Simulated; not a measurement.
**CsMgB: what a guessed cell relaxes into**

Where does this trial cell of CsMgB go when cell and atoms are let free?

Method: DFT PBE, scalar-relativistic, plane waves, PAW.

1 further run of the same task is left out (it didn't finish).

## Step 1: The starting structure

It takes space group Cm (No. 8, monoclinic). Conventional cell: a = 6.032 Å, b = 5.681 Å, c = 4.082 Å, α = 90.00°, β = 94.42°, γ = 90.00°. Cs (site symmetry m) is surrounded by 5 B at 3.07 to 3.66 Å and 6 Mg at 3.22 to 3.66 Å. Mg (site symmetry m) is surrounded by 1 B at 1.24 Å. B (site symmetry m) has 1 Mg at 1.24 Å as nearest neighbours.

As a file:

```xyz
3
Lattice="3.0159 -2.8407 0.0000 3.0159 2.8407 0.0000 -0.3146 0.0000 4.0701" Properties=species:S:1:pos:R:3 pbc="T T T"
Cs    0.0000    0.0000    0.0000
Mg    2.3441    0.0000    2.2142
B     3.3475    0.0000    1.4856
```

A structure generator made this guess: species swapped into a database cell of KCN (Cm, No. 8), with Cs on the K sites, B on the C sites and Mg on the N sites. Lengths come from tabulated atomic sizes and are only a guess.

## Step 2: The guess as it stands, on a coarse mesh

input.yaml

```yaml
crystal:
  lattice:
    - [3.01593042, -2.84066861, 0.0]
    - [3.01593042, 2.84066861, 0.0]
    - [-0.31460919, 0.0, 4.07013739]
  atoms:
    - { symbol: Cs, position: [0.0, 0.0, 0.0] }
    - { symbol: Mg, position: [0.417, 0.417, 0.54400003] }
    - { symbol: B, position: [0.574, 0.574, 0.36500001] }
basis:
  ecutwfc: 420
kpoints:
  mp_grid: { grid: [4, 4, 4] }
hamiltonian:
  xc: pbe
scf:
  occupations: { method: gaussian, width: 0.1 }
  lower_state_search: "off"
output:
  forces: true
  stress: true
  eigenvalues: true
```

On the command line:

```console
$ dft run input.yaml --threads 1 --pin off --max-ram 2048MiB --backend cpu --events-out ev --progress --plain --runs-dir out
```

The log of the run (excerpt; [...] marks lines left out):

```text
[...]
SCF converged after 8 iterations
Free energy (F): -7734.867701 eV
[...]
E sigma→0 (E₀):  -7734.862000 eV
Entropy (-TS):   -0.011403 eV (-3.801 meV/atom)
Fermi energy:    6.988225 eV
[...]
--- Forces (eV/Å), atoms counted from 1 ---
  atom   1  Cs    -0.86628460     0.00000000    -0.04490277
  atom   2  Mg   -26.98231065     0.00000000    20.08204624
  atom   3  B     27.84860716    -0.00000000   -20.03712137
[...]
--- Stress (GPa, compression-positive) ---
       67.230337      -0.000000     -47.159048
       -0.000000       3.447284       0.000000
      -47.158790       0.000000      37.071297
  P = ⅓ Tr σ = 35.9163 GPa (359.163 kbar)
--- Band table (eV; the first three rows and the last of 24) ---
  k-point 0: bands = ["-71.3389", "-39.0041", "-37.5733", "-37.5677", "-14.7780", "-1.4764", "-1.3560", "-1.3469", "1.0676", "6.8697", "7.1281", "8.6140", "9.0427", "9.7090", "10.2088"]
[...]
```

It took 3.6 s on 1 thread of Arm Neoverse V2, shared host; peak memory 0.32 GiB.

The probe gives pressure 35.9 GPa, largest force 34.31 eV/Å, gap on this mesh none (metal). A guess like this is first relaxed loosely on the coarse mesh.

## Step 3: A loose first relaxation

input.yaml: that of step 2 with these lines changed.

```diff
@@ -22 +22,6 @@
   eigenvalues: true
+relax:
+  adjacent_minimum: "off"
+  f_tol: 0.04
+  max_steps: 70
+  cell: { stress_tol: 0.4 }
```

On the command line:

```console
$ dft run input.yaml --threads 1 --pin off --max-ram 2048MiB --backend cpu --events-out ev --progress --plain --runs-dir out
```

The log of the run:

```text
Warning: RAYON_NUM_THREADS=1 ignored (pool sized by the plan → 1); use --threads N
Engine: dft, aarch64-unknown-linux-gnu
Pseudopotentials: kind: paw
Pseudopotential: Cs, paw, valence charge 9, recommended cutoff 420 eV (normal), Cs.paw
Pseudopotential: Mg, paw, valence charge 10, recommended cutoff 420 eV (normal), Mg.paw
Pseudopotential: B, paw, valence charge 3, recommended cutoff 420 eV (normal), B.paw
Functional definition: PBE
  parameter kappa = 0.804
  parameter beta = 0.06672455060314922
  exchange = pbe_x(kappa = kappa, mu = beta*pi^2/3)
  correlation = pbe_c(beta = beta)
Crystal: 3 atoms, lattice volume = 69.740 Å³
Basis set: ecut = 420 eV, 1347 PW (Γ), exchange–correlation on 60×60×60 points (8 copies of the dense FFT grid, shifted against one another)
Bands: 15, of which v1, the nominal top of the filled ones, is band 11 counted from 1 (10 counted from 0)
Symmetry: 2 space group operations
Space group: Cm (ITA 8), of the structure as read, at distance tolerance 4.1e-5 Å
k-points: 24 of 64 (time reversal used)
Non-local potential: Cs, projectors of the file, l = 0: 3, l = 1: 2, l = 2: 2, l = 3: 2
Non-local potential: Mg, projectors of the file, l = 0: 3, l = 1: 2, l = 2: 1
Non-local potential: B, projectors of the file, l = 0: 2, l = 1: 2, l = 2: 1
PAW form: soft (Blöchl's): semilocal exchange-correlation on the pseudo side does not see the compensation charge
PAW one-centre angular grid: Cs, 194 points (default); XC on 64 Gauss nodes
PAW one-centre angular grid: Mg, 110 points (default); XC on 64 Gauss nodes
PAW one-centre angular grid: B, 110 points (default); XC on 64 Gauss nodes
Initial density: superposition of atomic densities (neutral atoms: chi_scale 0, normalization atom), corrected by the library's trained network
Initial wavefunctions: pseudopotential atomic-orbital guess
Functional: x = pbe(κ = 0.804, μ = 0.2195149727645171), c = pbe(β = 0.06672455060314922)
SCF iter   1: F=—  HF=-7734.928055 eV  |F-HF|=—  |Δ(HF+E_count)|=         —  Δρ=2.44e-2  dr2=4.10e-1  ethr=1.77e-3  ⟨swp⟩=5.6  Hψ=2014  notcnv=0
preconditioner: auto → Kerker (q_TF=auto, 2.251 Å⁻¹)  [metal: Δε(μ)=0.066 eV  Ē_g=8.477 eV  σ=0.100 eV  W_gap=0.34  n_scr=18 (ndim 8)  ℏωp=15.4 eV  f_vac=0.000  D(μ)=1.52/eV (n_scr^D=6)]
SCF iter   2: F=—  HF=-7734.873977 eV  |F-HF|=—  |Δ(HF+E_count)|=   5.41e-2  Δρ=1.15e-2  dr2=8.65e-2  ethr=1.77e-3  ⟨swp⟩=2.0  Hψ=630  notcnv=0
SCF iter   3: F=—  HF=-7734.867251 eV  |F-HF|=—  |Δ(HF+E_count)|=   6.73e-3  Δρ=2.60e-3  dr2=6.47e-3  ethr=3.93e-4  ⟨swp⟩=2.1  Hψ=507  notcnv=0
SCF iter   4: F=—  HF=-7734.867636 eV  |F-HF|=—  |Δ(HF+E_count)|=   3.86e-4  Δρ=8.46e-4  dr2=7.59e-4  ethr=2.94e-5  ⟨swp⟩=2.4  Hψ=504  notcnv=0
SCF iter   5: F=—  HF=-7734.867682 eV  |F-HF|=—  |Δ(HF+E_count)|=   4.52e-5  Δρ=1.47e-4  dr2=2.66e-5  ethr=3.45e-6  ⟨swp⟩=2.3  Hψ=489  notcnv=0
SCF iter   6: F=—  HF=-7734.867702 eV  |F-HF|=—  |Δ(HF+E_count)|=   1.99e-5  Δρ=5.46e-5  dr2=2.66e-6  ethr=1.21e-7  ⟨swp⟩=2.5  Hψ=503  notcnv=0
SCF iter   7: F=—  HF=-7734.867701 eV  |F-HF|=—  |Δ(HF+E_count)|=   7.86e-8  Δρ=1.69e-5  dr2=2.65e-7  ethr=1.21e-8  ⟨swp⟩=2.5  Hψ=573  notcnv=0
SCF iter   8: F=-7734.867701 eV  HF=-7734.867701 eV  |F-HF|=3.70e-9  |Δ(HF+E_count)|=   5.61e-8  Δρ=5.77e-6  dr2=2.37e-8  ethr=4.55e-10  ⟨swp⟩=6.5  Hψ=1705  notcnv=0
SCF 1 converged in 8 iterations: F = -7734.867701 eV  dr2 = 2.37e-8
relax step   1: F+E_penalty+E_count = -7734.86770137 eV  Δ(F+E_penalty+E_count) = +0.000e0 eV  max|allowed force component| = 2.785e1 eV/Å  Δτ_max = 0.0000 Å  P = +35.916 GPa  Ω = 69.740 Å³  (8 SCF iters, dr2 threshold 1.00e-7 eV, accepted)
Crystal: 3 atoms, lattice volume = 75.226 Å³
Basis set: ecut = 420 eV, 1461 PW (Γ), exchange–correlation on 60×60×60 points (8 copies of the dense FFT grid, shifted against one another)
Initial density: handed on by an earlier stage of this run
Initial wavefunctions: those handed on with the density
SCF iter   1: F=—  HF=-7739.465662 eV  |F-HF|=—  |Δ(HF+E_count)|=         —  Δρ=2.32e-2  dr2=7.01e-1  ethr=3.10e-3  ⟨swp⟩=6.0  Hψ=2027  notcnv=0
preconditioner: auto → Kerker (q_TF=auto, 2.223 Å⁻¹)  [metal: Δε(μ)=0.094 eV  Ē_g=8.318 eV  σ=0.100 eV  W_gap=0.49  n_scr=18 (ndim 8)  ℏωp=14.8 eV  f_vac=0.000  D(μ)=1.71/eV (n_scr^D=6)]
SCF iter   2: F=—  HF=-7739.324132 eV  |F-HF|=—  |Δ(HF+E_count)|=   1.42e-1  Δρ=9.42e-3  dr2=1.07e-1  ethr=3.10e-3  ⟨swp⟩=2.0  Hψ=623  notcnv=0
SCF iter   3: F=—  HF=-7739.302124 eV  |F-HF|=—  |Δ(HF+E_count)|=   2.20e-2  Δρ=2.84e-3  dr2=6.97e-3  ethr=4.86e-4  ⟨swp⟩=2.0  Hψ=482  notcnv=0
SCF iter   4: F=—  HF=-7739.301744 eV  |F-HF|=—  |Δ(HF+E_count)|=   3.80e-4  Δρ=6.17e-4  dr2=4.88e-4  ethr=3.17e-5  ⟨swp⟩=2.4  Hψ=508  notcnv=0
SCF iter   5: F=—  HF=-7739.301809 eV  |F-HF|=—  |Δ(HF+E_count)|=   6.53e-5  Δρ=1.71e-4  dr2=2.89e-5  ethr=2.22e-6  ⟨swp⟩=2.8  Hψ=495  notcnv=0
SCF iter   6: F=—  HF=-7739.301815 eV  |F-HF|=—  |Δ(HF+E_count)|=   5.36e-6  Δρ=4.10e-5  dr2=2.45e-6  ethr=1.31e-7  ⟨swp⟩=2.5  Hψ=476  notcnv=0
SCF iter   7: F=-7739.301815 eV  HF=-7739.301815 eV  |F-HF|=1.93e-8  |Δ(HF+E_count)|=   2.16e-7  Δρ=1.27e-5  dr2=1.34e-7  ethr=1.36e-9  ⟨swp⟩=7.1  Hψ=1938  notcnv=0
SCF 2 converged in 7 iterations: F = -7739.301815 eV  dr2 = 1.34e-7
relax step   2: F+E_penalty+E_count = -7739.30181501 eV  Δ(F+E_penalty+E_count) = -4.434e0 eV  max|allowed force component| = 1.885e1 eV/Å  Δτ_max = 0.1955 Å  P = +25.354 GPa  Ω = 75.226 Å³  energy of the carried Pulay correction = -1.366e-3 eV  (7 SCF iters, dr2 threshold 3.00e-7 eV, accepted)
Crystal: 3 atoms, lattice volume = 79.505 Å³
Basis set: ecut = 420 eV, 1561 PW (Γ), exchange–correlation on 60×60×60 points (8 copies of the dense FFT grid, shifted against one another)
SCF iter   1: F=—  HF=-7744.770690 eV  |F-HF|=—  |Δ(HF+E_count)|=         —  Δρ=2.55e-2  dr2=7.66e-1  ethr=3.10e-3  ⟨swp⟩=6.7  Hψ=2216  notcnv=0
preconditioner: auto → Kerker (q_TF=auto, 2.202 Å⁻¹)  [metal: Δε(μ)=0.020 eV  Ē_g=8.099 eV  σ=0.100 eV  W_gap=0.11  n_scr=18 (ndim 8)  ℏωp=14.4 eV  f_vac=0.000  D(μ)=3.68/eV (n_scr^D=26)]
SCF iter   2: F=—  HF=-7744.611664 eV  |F-HF|=—  |Δ(HF+E_count)|=   1.59e-1  Δρ=1.26e-2  dr2=1.76e-1  ethr=3.10e-3  ⟨swp⟩=2.0  Hψ=628  notcnv=0
SCF iter   3: F=—  HF=-7744.569608 eV  |F-HF|=—  |Δ(HF+E_count)|=   4.21e-2  Δρ=2.43e-3  dr2=5.45e-3  ethr=8.01e-4  ⟨swp⟩=2.0  Hψ=518  notcnv=0
SCF iter   4: F=—  HF=-7744.569691 eV  |F-HF|=—  |Δ(HF+E_count)|=   8.27e-5  Δρ=7.02e-4  dr2=5.73e-4  ethr=2.48e-5  ⟨swp⟩=1.2  Hψ=405  notcnv=0
SCF iter   5: F=—  HF=-7744.569788 eV  |F-HF|=—  |Δ(HF+E_count)|=   9.71e-5  Δρ=1.57e-4  dr2=2.88e-5  ethr=2.60e-6  ⟨swp⟩=2.5  Hψ=472  notcnv=0
SCF iter   6: F=—  HF=-7744.569804 eV  |F-HF|=—  |Δ(HF+E_count)|=   1.62e-5  Δρ=5.06e-5  dr2=2.60e-6  ethr=1.31e-7  ⟨swp⟩=2.0  Hψ=612  notcnv=0
SCF iter   7: F=—  HF=-7744.569804 eV  |F-HF|=—  |Δ(HF+E_count)|=   5.81e-7  Δρ=1.74e-5  dr2=3.95e-7  ethr=1.36e-9  ⟨swp⟩=7.0  Hψ=1951  notcnv=0
SCF iter   8: F=-7744.569804 eV  HF=-7744.569804 eV  |F-HF|=6.13e-9  |Δ(HF+E_count)|=   3.08e-8  Δρ=4.18e-6  dr2=2.19e-8  ethr=1.36e-9  ⟨swp⟩=4.1  Hψ=1268  notcnv=0
SCF 3 converged in 8 iterations: F = -7744.569804 eV  dr2 = 2.19e-8
relax step   3: F+E_penalty+E_count = -7744.56980371 eV  Δ(F+E_penalty+E_count) = -5.268e0 eV  max|allowed force component| = 5.415e0 eV/Å  Δτ_max = 0.1933 Å  P = +11.119 GPa  Ω = 79.505 Å³  energy of the carried Pulay correction = -2.362e-3 eV  (8 SCF iters, dr2 threshold 3.00e-7 eV, accepted)
[... from here on, the SCF cycles and remarks between the steps are left out ...]
relax step   4: F+E_penalty+E_count = -7745.88286588 eV  Δ(F+E_penalty+E_count) = -1.313e0 eV  max|allowed force component| = 2.199e0 eV/Å  Δτ_max = 0.1948 Å  P = +5.265 GPa  Ω = 83.155 Å³  energy of the carried Pulay correction = -3.169e-3 eV  (7 SCF iters, dr2 threshold 3.00e-7 eV, accepted)
relax step   5: F+E_penalty+E_count = -7746.45021013 eV  Δ(F+E_penalty+E_count) = -5.673e-1 eV  max|allowed force component| = 1.125e0 eV/Å  Δτ_max = 0.1960 Å  P = +3.156 GPa  Ω = 84.863 Å³  energy of the carried Pulay correction = -3.533e-3 eV  (7 SCF iters, dr2 threshold 3.00e-7 eV, accepted)
relax step   6: F+E_penalty+E_count = -7746.68078149 eV  Δ(F+E_penalty+E_count) = -2.306e-1 eV  max|allowed force component| = 9.801e-1 eV/Å  Δτ_max = 0.2000 Å  P = +2.252 GPa  Ω = 88.977 Å³  energy of the carried Pulay correction = -4.378e-3 eV  (7 SCF iters, dr2 threshold 3.00e-7 eV, accepted)
relax step   7: F+E_penalty+E_count = -7746.81029576 eV  Δ(F+E_penalty+E_count) = -1.295e-1 eV  max|allowed force component| = 7.827e-1 eV/Å  Δτ_max = 0.0865 Å  P = +1.366 GPa  Ω = 95.270 Å³  energy of the carried Pulay correction = -5.592e-3 eV  (7 SCF iters, dr2 threshold 3.00e-7 eV, accepted)
relax step   8: F+E_penalty+E_count = -7746.91689108 eV  Δ(F+E_penalty+E_count) = -1.066e-1 eV  max|allowed force component| = 6.717e-1 eV/Å  Δτ_max = 0.0702 Å  P = +0.532 GPa  Ω = 101.731 Å³  energy of the carried Pulay correction = -6.748e-3 eV  (7 SCF iters, dr2 threshold 3.00e-7 eV, accepted)
relax step   9: F+E_penalty+E_count = -7747.07518739 eV  Δ(F+E_penalty+E_count) = -1.583e-1 eV  max|allowed force component| = 3.591e-1 eV/Å  Δτ_max = 0.2000 Å  P = -0.551 GPa  Ω = 110.058 Å³  energy of the carried Pulay correction = -8.119e-3 eV  (6 SCF iters, dr2 threshold 3.00e-7 eV, accepted)
relax step  10: F+E_penalty+E_count = -7747.15185745 eV  Δ(F+E_penalty+E_count) = -7.667e-2 eV  max|allowed force component| = 1.322e-1 eV/Å  Δτ_max = 0.1190 Å  P = -0.340 GPa  Ω = 109.030 Å³  energy of the carried Pulay correction = -7.956e-3 eV  (7 SCF iters, dr2 threshold 3.00e-7 eV, accepted)
relax step  11: F+E_penalty+E_count = -7747.17409812 eV  Δ(F+E_penalty+E_count) = -2.224e-2 eV  max|allowed force component| = 4.448e-3 eV/Å  Δτ_max = 0.0638 Å  P = -0.012 GPa  Ω = 108.412 Å³  energy of the carried Pulay correction = -7.857e-3 eV  (7 SCF iters, dr2 threshold 3.00e-7 eV, accepted)
relax step  12: F+E_penalty+E_count = -7747.17450509 eV  Δ(F+E_penalty+E_count) = -4.070e-4 eV  max|allowed force component| = 7.536e-2 eV/Å  Δτ_max = 0.0219 Å  P = -0.126 GPa  Ω = 108.281 Å³  energy of the carried Pulay correction = -7.836e-3 eV  (8 SCF iters, accepted)
relax step  13: F+E_penalty+E_count = -7747.17601810 eV  Δ(F+E_penalty+E_count) = -1.513e-3 eV  max|allowed force component| = 1.981e-3 eV/Å  Δτ_max = 0.0184 Å  P = -0.006 GPa  Ω = 107.867 Å³  energy of the carried Pulay correction = -7.770e-3 eV  (5 SCF iters, dr2 threshold 3.00e-7 eV, accepted)
relax step  14: F+E_penalty+E_count = -7747.21530522 eV  Δ(F+E_penalty+E_count) = -3.929e-2 eV  max|allowed force component| = 1.900e-3 eV/Å  Δτ_max = 0.0000 Å  P = +0.385 GPa  Ω = 107.867 Å³  stress off target by 4.73e-1 GPa  SCF on the basis re-selected at this cell (its energy is not comparable with the rows above)  (7 SCF iters)
relax step  15: F+E_penalty+E_count = -7747.22092695 eV  Δ(F+E_penalty+E_count) = -5.622e-3 eV  max|allowed force component| = 2.451e-4 eV/Å  Δτ_max = 0.0011 Å  P = +0.150 GPa  Ω = 110.578 Å³  energy of the carried Pulay correction = -2.721e-4 eV  (6 SCF iters, dr2 threshold 3.00e-7 eV, accepted)
relax step  16: F+E_penalty+E_count = -7747.22271850 eV  Δ(F+E_penalty+E_count) = -1.792e-3 eV  max|allowed force component| = 4.455e-3 eV/Å  Δτ_max = 0.0024 Å  P = +0.001 GPa  Ω = 112.881 Å³  energy of the carried Pulay correction = -5.445e-4 eV  (8 SCF iters, accepted)
iter 1 solved again at ethr=1.00e-7 eV; its pass at ethr=3.10e-3 eV (dr2=2.21e-5 eV) is discarded
SCF iter   1: F=—  HF=-7747.223240 eV  |F-HF|=—  |Δ(HF+E_count)|=         —  Δρ=4.17e-5  dr2=2.13e-7  ethr=1.00e-7  ⟨swp⟩=3.5  Hψ=3138  notcnv=0
preconditioner: auto → Kerker (q_TF=auto, 2.077 Å⁻¹)  [metal: Δε(μ)=0.018 eV  Ē_g=7.898 eV  σ=0.100 eV  W_gap=0.10  n_scr=18 (ndim 8)  ℏωp=12.1 eV  f_vac=0.000  D(μ)=4.18/eV (n_scr^D=30)]
SCF iter   2: F=—  HF=-7747.223276 eV  |F-HF|=—  |Δ(HF+E_count)|=   3.61e-5  Δρ=2.15e-5  dr2=3.11e-8  ethr=9.69e-10  ⟨swp⟩=2.0  Hψ=630  notcnv=0
SCF iter   3: F=—  HF=-7747.223286 eV  |F-HF|=—  |Δ(HF+E_count)|=   1.01e-5  Δρ=5.19e-6  dr2=3.05e-9  ethr=1.42e-10  ⟨swp⟩=2.0  Hψ=514  notcnv=0
SCF iter   4: F=-7747.223286 eV  HF=-7747.223286 eV  |F-HF|=4.14e-10  |Δ(HF+E_count)|=   5.04e-7  Δρ=2.37e-7  dr2=3.91e-11  ethr=8.73e-12  ⟨swp⟩=6.5  Hψ=1611  notcnv=0
SCF 17 converged in 4 iterations: F = -7747.223286 eV  dr2 = 3.91e-11
relax step  17: F+E_penalty+E_count = -7747.22328629 eV  Δ(F+E_penalty+E_count) = -5.678e-4 eV  max|allowed force component| = 4.456e-3 eV/Å  Δτ_max = 0.0000 Å  P = +0.000 GPa  Ω = 112.881 Å³  stress off target by 1.01e-1 GPa  SCF on the basis re-selected at this cell (its energy is not comparable with the rows above)  (4 SCF iters)
basis re-selected at this cell: Δ(F+E_penalty+E_count) = -5.678e-4 eV, ΔP = -0.001 GPa vs the last step (what re-selecting the basis moved, of the pressure what is left beyond the Pulay correction that the steps carried, after the strain that the cell walked since its last selection, with what the two solves' SCF thresholds leave and, on support functions, any second-order correction that the steps lacked; it is no measure of the basis error at this ecutwfc). This SCF's stress stands 1.01e-1 GPa from its target on what of the cell is left free (relax.cell.stress_tol is 4.00e-1 GPa) and its largest allowed force component is 4.46e-3 eV/Å (relax.f_tol is 4.00e-2 eV/Å): within both
SCF converged after 4 iterations
Free energy (F): -7747.223286 eV
Harris-Foulkes:  -7747.223286 eV  (|F-HF|=4.14e-10)
Internal energy: -7747.202390 eV  (E = F + TS)
E sigma→0 (E₀):  -7747.212838 eV
Entropy (-TS):   -0.020896 eV (-6.965 meV/atom)
Fermi energy:    3.628539 eV
--- Per-component energies (eV) ---
  E_band       = -439.650817
  E_kinetic    = 255.910057
  E_local      = -2234.063479  (includes V_loc(G=0)·N_el)
  E_nonlocal   = 139.964501
  E_hartree    = 822.610423
  E_xc         = -230.674134
  E_vxc        = -195.699830  (∫ρ·V_xc dr)
  E_paw        = -5437.413357  (= ΣΔE_a)
  E_vpaw       = -50.982812  (= ΣTr[D̂ρ^β])
  E_aug_tail   = -0.000007  (compensation charges beyond the density's cutoff)
  E_ewald      = -1063.536394
  E_smearing   = -0.020896  (= −TS)
  E_closure    = -0.000000  (closes the sum)
  Σ components = -7747.223286   (vs F -7747.223286, Δ=0.00e0)
--- Forces (eV/Å), atoms counted from 1 ---
  atom   1  Cs     0.00110690     0.00000000    -0.00068553
  atom   2  Mg     0.00334841    -0.00000000     0.00263115
  atom   3  B     -0.00445567     0.00000000    -0.00194587
  max |Σ_I F_I| component: 3.53e-7 eV/Å
--- Stress (GPa, compression-positive) ---
       -0.042807      -0.000000      -0.017458
       -0.000000       0.101203      -0.000000
       -0.017458      -0.000000      -0.058149
  P = ⅓ Tr σ = 0.0001 GPa (0.001 kbar)
--- Band table (eV; the first three rows and the last of 24) ---
  k-point 0: bands = ["-71.8981", "-38.7199", "-38.7142", "-38.5256", "-18.6371", "-5.4534", "-5.4101", "-5.3835", "-2.5287", "3.2548", "3.6113", "4.1019", "4.1602", "5.5741", "7.9467"]
  k-point 1: bands = ["-71.8981", "-38.7199", "-38.7142", "-38.5256", "-18.6256", "-5.6718", "-5.3860", "-5.3602", "-2.2508", "1.7981", "4.2982", "4.3483", "5.2500", "5.9453", "6.9935"]
  k-point 2: bands = ["-71.8981", "-38.7199", "-38.7142", "-38.5255", "-18.6141", "-5.8711", "-5.3615", "-5.3367", "-1.8942", "0.9221", "4.5980", "4.6510", "6.0185", "6.1763", "6.6083"]
  k-point 23: bands = ["-71.8981", "-38.7199", "-38.7142", "-38.5255", "-18.5972", "-5.7885", "-5.5398", "-5.5265", "-1.7538", "1.3663", "4.0970", "4.1359", "4.2469", "4.3319", "8.3822"]
--- Relaxed structure (15 steps of the walk, 15 accepted, 2 SCFs on fresh bases) ---
  F+E_penalty+E_count = -7747.22328629 eV   max|allowed force component| = 4.456e-3 eV/Å   (the final SCF, on the basis selected at the relaxed cell)
  cell:  # Å, volume = 112.8809 Å³
    - [3.5519938506817117, -3.467587680073843, 0.14927135029337718]
    - [3.5519938506817117, 3.467587680073843, 0.14927135029337713]
    - [-0.16908049362859381, -8.448383623151735e-18, 4.575272785168733]
  atoms:
    - { symbol: Cs, position: [-0.0031423912042365895, -0.0031423912042365877, 0.13652781258768334] }
    - { symbol: Mg, position: [0.49675483696317263, 0.4967548369631725, 0.6362193852468834] }
    - { symbol: B, position: [0.49738755424106385, 0.49738755424106385, 0.1362528421654334] }
```

Run time: 58 s. Hardware: 1 thread of Arm Neoverse V2, shared host; peak memory 0.4 GiB.

Step by step:

| step | E - E(step 1) (eV/cell) | largest force component (eV/Å) | pressure (GPa) | volume (Å³) |
| --- | --- | --- | --- | --- |
| 1 | 0.0000 | 27.8486 | 35.92 | 69.74 |
| 2 | -4.4341 | 18.8468 | 25.35 | 75.23 |
| 3 | -9.7021 | 5.4147 | 11.12 | 79.50 |
| 4 | -11.0152 | 2.1993 | 5.26 | 83.16 |
| 5 | -11.5825 | 1.1248 | 3.16 | 84.86 |
| 6 | -11.8131 | 0.9801 | 2.25 | 88.98 |
| 7 | -11.9426 | 0.7827 | 1.37 | 95.27 |
| 8 | -12.0492 | 0.6717 | 0.53 | 101.73 |
| 9 | -12.2075 | 0.3591 | -0.55 | 110.06 |
| 10 | -12.2842 | 0.1322 | -0.34 | 109.03 |
| 11 | -12.3064 | 0.0044 | -0.01 | 108.41 |
| 12 | -12.3068 | 0.0754 | -0.13 | 108.28 |
| 13 | -12.3083 | 0.0020 | -0.01 | 107.87 |
| 14 | -12.3476 | 0.0019 | 0.39 | 107.87 |
| 15 | -12.3532 | 0.0002 | 0.15 | 110.58 |
| 16 | -12.3550 | 0.0045 | 0.00 | 112.88 |
| 17 | -12.3556 | 0.0045 | 0.00 | 112.88 |

Step 1 is the start. Steps 14, 17 each repeat the geometry before them on a plane-wave basis chosen anew, so the energy can jump there without any move.

Lengths and angles in the start's conventional setting:

|  | before | after | change |
| --- | --- | --- | --- |
| a (Å) | 6.032 | 7.110 | +17.9 % |
| b (Å) | 5.681 | 6.935 | +22.1 % |
| c (Å) | 4.082 | 4.578 | +12.2 % |
| β (°) | 94.42 | 89.71 | -5.0 % |
| volume (Å³/atom) | 23.25 | 37.63 | +61.9 % |
| shortest distance (Å) | 1.240 | 2.289 | +84.6 % |
| space group (0.01 Å) | Cm | C2/m | changed |

Forces and stress were held to the start's 2 operations: a distortion of lower symmetry was not tested.

[end of part 1 of 2]
